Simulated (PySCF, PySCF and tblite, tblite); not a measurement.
**C8H10O2: conformers and averaged spectra**

Aim: find the conformers of C8H10O2 (`CC(=O)C1=CCCCC1=O`), weigh them, and average their properties.

Computed with tblite 0.8.0 (tight binding) and PySCF 2.14.0 (DFT, with response routines of our own); each step states its level. Atoms count from 0 throughout.

## Step 1: The starting structure

20 atoms, charge 0, multiplicity 1; geometry from: MMFF94s geometry.

Bonds of the start (Å): C0–C1 1.51, C0–H10 1.09, C0–H11 1.10, C0–H12 1.09, C1–C3 1.49, C1–O2 1.24, C3–C4 1.36, C3–C8 1.49, C4–C5 1.50, C4–H13 1.08, C5–C6 1.52, C5–H14 1.10, C5–H15 1.10, C6–C7 1.52, C6–H16 1.10, C6–H17 1.10, C7–C8 1.51, C7–H18 1.10, C7–H19 1.09, C8–O9 1.22.

## Step 2: GFN2-xTB relaxation, conformer 1

Job settings and geometry (Å):

```
{"job": {"xc": "GFN2-xTB", "basis": "xTB", "kind": "relax"}, "charge": 0, "multiplicity": 1}
C      3.063200    -0.188100    -0.403500
C      2.009400     0.425300     0.492600
O      2.361900     1.138900     1.447000
C      0.567200     0.129500     0.247400
C     -0.294000     0.297600     1.284600
C     -1.778100     0.075300     1.204800
C     -2.282400     0.045500    -0.231100
C     -1.398900    -0.834600    -1.094300
C      0.046900    -0.397500    -1.040100
O      0.765000    -0.506500    -2.021400
H      3.124300     0.389900    -1.329200
H      2.818700    -1.236000    -0.609400
H      4.020100    -0.160400     0.113000
H      0.086000     0.642000     2.239200
H     -2.290700     0.886400     1.751400
H     -2.014700    -0.863000     1.730400
H     -2.288400     1.066100    -0.629500
H     -3.319700    -0.321200    -0.247900
H     -1.457200    -1.883700    -0.776300
H     -1.743500    -0.774700    -2.130800
```

Started as:

```
> OMP_NUM_THREADS=1 python ens_run.py task.json out
```

One launch serves the whole session.

The program printed:

```text
step      E/eV     max force
  0    -825.29390    2.166
  1    -825.32645    2.216
  2    -825.36606    0.282
  3    -825.37344    0.251
  4    -825.38795    0.223
  5    -825.39309    0.212
  6    -825.39899    0.151
  7    -825.40137    0.133
  8    -825.40397    0.108
  9    -825.40557    0.142
 10    -825.40691    0.098
 11    -825.40809    0.084
 12    -825.40915    0.077
 13    -825.40991    0.057
 14    -825.41061    0.062
 15    -825.41143    0.065
 16    -825.41255    0.086
 17    -825.41372    0.079
 18    -825.41465    0.065
 19    -825.41542    0.059
 20    -825.41625    0.075
 21    -825.41726    0.091
 22    -825.41831    0.077
 23    -825.41922    0.061
 24    -825.41999    0.057
 25    -825.42066    0.059
 26    -825.42116    0.047
 27    -825.42147    0.043
 28    -825.42173    0.042
 29    -825.42204    0.050
 30    -825.42242    0.052
 31    -825.42273    0.031
 32    -825.42273    0.031
 33    -825.42284    0.028
 34    -825.42305    0.033
 35    -825.42312    0.038
 36    -825.42326    0.043
 37    -825.42342    0.039
 38    -825.42352    0.036
 39    -825.42369    0.039
 40    -825.42386    0.047
 41    -825.42399    0.030
 42    -825.42413    0.034
 43    -825.42430    0.041
 44    -825.42449    0.038
 45    -825.42467    0.032
 46    -825.42481    0.031
 47    -825.42501    0.035
 48    -825.42524    0.044
 49    -825.42548    0.052
 50    -825.42568    0.054
 51    -825.42584    0.044
 52    -825.42597    0.028
 53    -825.42609    0.029
 54    -825.42621    0.028
 55    -825.42633    0.032
 56    -825.42643    0.027
 57    -825.42652    0.023
 58    -825.42660    0.021
 59    -825.42669    0.030
 60    -825.42678    0.034
 61    -825.42688    0.027
 62    -825.42699    0.026
 63    -825.42710    0.024
 64    -825.42719    0.028
 65    -825.42727    0.021
 66    -825.42733    0.017
 67    -825.42738    0.016
 68    -825.42744    0.021
 69    -825.42749    0.021
 70    -825.42755    0.019
 71    -825.42760    0.018
 72    -825.42764    0.013
 73    -825.42768    0.015
 74    -825.42772    0.015
 75    -825.42776    0.018
 76    -825.42780    0.015
 77    -825.42783    0.011
 78    -825.42785    0.009
 79    -825.42787    0.009
 80    -825.42788    0.009
 81    -825.42789    0.007
 82    -825.42790    0.005
 83    -825.42790    0.006
 84    -825.42791    0.007
 85    -825.42791    0.006
 86    -825.42792    0.006
 87    -825.42792    0.007
 88    -825.42793    0.007
 89    -825.42793    0.007
 90    -825.42794    0.006
 91    -825.42795    0.006
 92    -825.42795    0.007
 93    -825.42796    0.007
 94    -825.42797    0.009
 95    -825.42798    0.007
 96    -825.42799    0.006
 97    -825.42799    0.007
 98    -825.42800    0.007
 99    -825.42800    0.008
100    -825.42801    0.009
101    -825.42803    0.008
102    -825.42804    0.006
103    -825.42804    0.007
104    -825.42805    0.006
105    -825.42805    0.007
106    -825.42806    0.008
107    -825.42807    0.009
108    -825.42808    0.007
109    -825.42809    0.005
110    -825.42810    0.005
111    -825.42810    0.006
112    -825.42811    0.005
113    -825.42811    0.004
```

The energy fell by 0.134 eV, and the atoms moved 0.14 Å (root mean square).

## Step 3: DFT optimisation, start 1: PBE0-D3(BJ)/def2-SVP

Job settings and geometry (Å):

```
{"job": {"kind": "geom", "xc": "PBE0", "basis": "def2-SVP", "d3": "d3bj", "grid": 1, "maxiter": 40}, "charge": 0, "multiplicity": 1}
C      2.996354    -0.241837    -0.381966
C      2.003047     0.403230     0.535723
O      2.329497     1.094046     1.474385
C      0.555797     0.132590     0.261283
C     -0.307320     0.295373     1.278233
C     -1.774771     0.089212     1.196684
C     -2.257513     0.058417    -0.249525
C     -1.336528    -0.831966    -1.076967
C      0.075623    -0.282551    -1.077566
O      0.727900    -0.197557    -2.092403
H      2.885521     0.178833    -1.379737
H      2.802802    -1.309941    -0.457021
H      4.004224    -0.066654    -0.015114
H      0.095332     0.591495     2.239597
H     -2.286108     0.870443     1.763575
H     -2.006252    -0.862497     1.690297
H     -2.242409     1.070413    -0.660249
H     -3.283131    -0.310552    -0.301290
H     -1.305356    -1.835648    -0.642626
H     -1.681857    -0.914056    -2.108348
```

The program printed:

```text
step      E/eV     max force
  0    -12529.86967   0.6960
  1    -12529.93310   0.3682
  2    -12529.93787   0.8719
  3    -12529.92999   0.8025
  4    -12529.94265   0.4113
  5    -12529.94525   0.3508
  6    -12529.94773   0.1661
  7    -12529.95000   0.2825
  8    -12529.95006   0.2306
  9    -12529.95075   0.3925
 10    -12529.95174   0.0719
 11    -12529.95235   0.1035
 12    -12529.95259   0.1410
 13    -12529.95291   0.1610
 14    -12529.95345   0.2627
 15    -12529.95376   0.1396
 16    -12529.95412   0.0533
 17    -12529.95415   0.0447
 18    -12529.95408   0.0271
 19    -12529.95397   0.0130
```

Run time: 15 min. Hardware: 1 thread of Intel Xeon at 2.50GHz, shared host; peak memory 0.84 GiB.

The energy fell by 0.084 eV, and the atoms moved 0.27 Å (root mean square).

## Step 4: Shieldings, conformer 1: wB97X-D/pcSseg-1 in chloroform

Job settings and geometry (Å):

```
{"job": {"xc": "wB97X-D", "basis": "pcSseg-1", "solvent": "chloroform", "kind": "nmr", "pop": true}, "charge": 0, "multiplicity": 1}
C      3.058364    -0.023642    -0.455080
C      2.025772     0.208798     0.607708
O      2.346043     0.568999     1.720118
C      0.561100    -0.004967     0.294951
C     -0.316767     0.295144     1.279421
C     -1.794689     0.182620     1.171222
C     -2.266233     0.104350    -0.272964
C     -1.411345    -0.877480    -1.057908
C      0.066775    -0.544064    -1.001538
O      0.787105    -0.752097    -1.955114
H      2.854833     0.597402    -1.338777
H      3.015743    -1.061289    -0.815502
H      4.045712     0.202697    -0.033982
H      0.121428     0.642232     2.222966
H     -2.267824     1.020652     1.708968
H     -2.102046    -0.722719     1.732157
H     -2.183903     1.104150    -0.732257
H     -3.328849    -0.177056    -0.321854
H     -1.522211    -1.894913    -0.637602
H     -1.694157    -0.938025    -2.117966
```

The program printed:

```text
coarse grid: 17064 points
cycle   1  E = -460.7678009765  dE =  1.986e+00  |g| = 1.154e+00  |ddm| = 4.131e+00
cycle   2  E = -460.4666918135  dE =  3.011e-01  |g| = 1.787e+00  |ddm| = 3.139e+00
cycle   3  E = -461.0309893071  dE = -5.643e-01  |g| = 8.054e-02  |ddm| = 2.044e+00
cycle   4  E = -461.0324576325  dE = -1.468e-03  |g| = 4.767e-02  |ddm| = 1.077e-01
cycle   5  E = -461.0330216868  dE = -5.641e-04  |g| = 1.118e-02  |ddm| = 5.715e-02
cycle   6  E = -461.0330579741  dE = -3.629e-05  |g| = 4.488e-03  |ddm| = 2.169e-02
cycle   7  E = -461.0330655317  dE = -7.558e-06  |g| = 1.841e-03  |ddm| = 8.805e-03
final grid: 165800 points
cycle   8  E = -461.1155441592  dE = -2.836e-04  |g| = 4.609e-03  |ddm| = 5.741e-02
cycle   9  E = -461.1155486284  dE = -4.469e-06  |g| = 3.085e-03  |ddm| = 1.060e-02
cycle  10  E = -461.1155502473  dE = -1.619e-06  |g| = 1.377e-03  |ddm| = 2.888e-03
cycle  11  E = -461.1155505877  dE = -3.404e-07  |g| = 4.969e-04  |ddm| = 2.303e-03
cycle  12  E = -461.1155506483  dE = -6.064e-08  |g| = 9.159e-05  |ddm| = 4.838e-04
cycle  13  E = -461.1155506530  dE = -4.670e-09  |g| = 4.063e-05  |ddm| = 3.561e-04
cycle  14  E = -461.1155506537  dE = -7.379e-10  |g| = 2.245e-05  |ddm| = 7.685e-05
converged SCF energy = -461.1155506537

GIAO shielding tensors (ppm)
atom      isotropic    diamagn.    paramagn.     s11        s22        s33       span
  0 C      149.551     249.972    -100.421    133.183    135.500    179.969     46.786
  1 C      -17.285     245.029    -262.314   -110.900    -44.309    103.355    214.254
  2 O     -250.989     403.948    -654.937   -758.331   -343.678    349.043   1107.374
  3 C       45.390     268.450    -223.060    -54.112     50.114    140.170    194.282
  4 C        6.831     255.894    -249.062   -123.861    -20.364    164.719    288.580
  5 C      155.490     249.482     -93.992    141.511    159.059    165.901     24.390
  6 C      160.835     248.302     -87.468    147.872    164.171    170.461     22.589
  7 C      142.680     252.325    -109.645    130.150    133.840    164.051     33.900
  8 C      -21.045     245.409    -266.454   -109.418    -57.180    103.463    212.881
  9 O     -276.905     403.446    -680.352   -852.405   -336.811    358.500   1210.905
 10 H       28.500      29.871      -1.371     24.987     28.895     31.617      6.630
 11 H       28.559      29.479      -0.921     25.095     29.100     31.481      6.386
 12 H       29.277      26.576       2.701     25.475     28.227     34.127      8.652
 13 H       22.713      33.463     -10.750     19.804     20.800     27.535      7.731
 14 H       28.717      28.825      -0.108     24.024     26.992     35.136     11.112
 15 H       28.777      29.044      -0.266     24.914     26.833     34.584      9.670
 16 H       29.585      30.736      -1.151     25.481     28.301     34.974      9.493
 17 H       29.481      28.235       1.245     24.384     27.737     36.321     11.937
 18 H       29.010      30.438      -1.428     26.181     27.808     33.042      6.861
 19 H       29.007      30.186      -1.179     24.924     28.269     33.828      8.904
```

Wall time 2.6 min (1 thread of Intel Xeon at 2.50GHz, shared host); peak memory 1.3 GiB.

In short: HOMO -9.16 eV, LUMO -0.24 eV; dipole 4.77 D.

The fields below are evaluated on a grid from the run's orbitals.

Frontier orbitals at wB97X-D/pcSseg-1, with the share of their density that lies nearest to each atom:

| orbital | energy (eV) | lies on |
| --- | --- | --- |
| HOMO | -9.16 | O9 39 %; O2 19 %; C3, C7 about 9 % each |
| LUMO | -0.24 | C4 32 %; C1, C3, C8 about 11 % each; O9 9 % |

ELF in a plane through or near 13 of the atoms.

Ten even steps from ' ' (0.00) to '@' (1.00):
```
                                                        
                                                        
                                                        
              ....::--    ##%%::                        
            ..==**####--..@@@@##    ::--..              
            --%%@@##@@**::@@@@##  --%%%%==              
            ..%%%%==%%==..%%%%**==**%%%%==              
        ++--  ..++%%**--::****==%%==--++..              
      ++@@@@@@--**----@@--**##****--++--                
      ##@@@@@@**%%##**@@++::==..--%%@@++++##==          
      --@@@@%%++::++..::%%@@==..==**::%%@@@@@@--        
        ----==++**::    **--++##**@@##%%@@@@@@--        
            ::**==  --**##--++@@----++::**%%**          
              ..  ::%%%%--##::==%%@@##                  
                  --%%%%##%%  --@@@@@@::                
                  ..==##%%##  ..@@@@@@::                
                    ..--++==    %%@@##                  
                                                        
                                                        
                                                        
```
The map spans 13.3 Å across and 9.9 Å up, centred on the molecule. Atoms in the plane (x, y in Å): C0 (-3.1, -0.2), C1 (-2.0, 0.8), O2 (-2.2, 2.0), C3 (-0.5, 0.3), C4 (0.4, 1.3), C5 (1.9, 1.1), C7 (1.4, -1.3), C8 (-0.1, -1.1), O9 (-0.9, -2.0), H12 (-4.0, 0.3), H13 (0.0, 2.3), H17 (3.3, -0.5), H19 (1.6, -2.4).

On the surface of density 0.002 e/bohr³ the electrostatic potential runs from -1.96 V near O2 to 1.32 V near H15.

(Continued in part 2 of 2.)
